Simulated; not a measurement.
Working through vertical energies of changing the electron count of C₃H₆BF, SMILES FC1BCC1

Computed with the DFT code, driven from Python.

Typed at the interpreter:
```pycon
>>> import dft as az
>>> def energy(molecule, charge=0, unpaired=0):
...     calc = (
...         molecule.calculation()
...         .basis(gaussian="def2-SVPD")
...         .functional("pbe")
...     )
...     if charge:
...         calc = calc.charge(charge)
...     if unpaired:
...         calc = calc.spin("collinear", total=unpaired)
...     return calc.run(threads=1).report["free_energy_ev"]
...
>>> system = (
...     az.Crystal.molecule()
...     .atom("F", [-2.0335, 0.3997, 0.2135])
...     .atom("C", [-0.7528, 0.4825, 0.5708])
...     .atom("B", [0.1274, 1.1158, -0.6097])
...     .atom("C", [0.877, -0.3502, -0.638])
...     .atom("C", [-0.0895, -0.8701, 0.4478])
...     .atom("H", [-0.5933, 0.9943, 1.5538])
...     .atom("H", [0.3148, 2.1487, -1.1507])
...     .atom("H", [1.9145, -0.3351, -0.3522])
...     .atom("H", [0.6192, -0.8509, -1.5632])
...     .atom("H", [-0.7832, -1.6596, 0.1433])
...     .atom("H", [0.4648, -1.132, 1.4052])
... )
>>> # delta-SCF style differences, no relaxation
>>> parent = energy(system, 0, 0)

>>> cation = energy(system, 1, 1)
>>> print(f"E(N)   = {parent:.5f} eV")
E(N)   = -6587.29562 eV
>>> print(f"E(N-1) = {cation:.5f} eV  (1 unpaired)")
E(N-1) = -6577.90912 eV  (1 unpaired)
>>> print(f"vertical ionisation energy {cation - parent:.3f} eV")
vertical ionisation energy 9.386 eV
>>> anion = energy(system, -1, 1)
>>> print(f"E(N+1) = {anion:.5f} eV  (1 unpaired)")
E(N+1) = -6587.22986 eV  (1 unpaired)
>>> print(f"vertical electron affinity {parent - anion:.3f} eV" + ("" if anion < parent else " (unbound in this basis)"))
vertical electron affinity -0.066 eV (unbound in this basis)
>>> print(f"fundamental gap IP - EA = {cation + anion - 2 * parent:.3f} eV")
fundamental gap IP - EA = 9.452 eV
```

At this unrelaxed geometry removing an electron costs 9.39 eV and an added one is unbound in this basis (by 0.07 eV).

Notes:
- Total energies depend on the basis set; only differences at equal settings carry meaning.
- The geometry is a force-field or estimated start, not a minimum of this method, and the basis set is short of its limit. All parts are taken at fixed geometry, without zero-point energy. At an unrelaxed start these energies can be a whole eV from those at the minimum, and a small affinity can change sign.
- A negative electron affinity means that the anion is unbound here; its size hangs on the basis and tends to about zero as the basis grows, and so does its part in any gap built on it.
- It ran for 29 s on 1 thread of Arm Neoverse V1, with other jobs on the host, peak memory 0.32 GiB.

(Lines on the test bed's own set-up are left out of the output.)
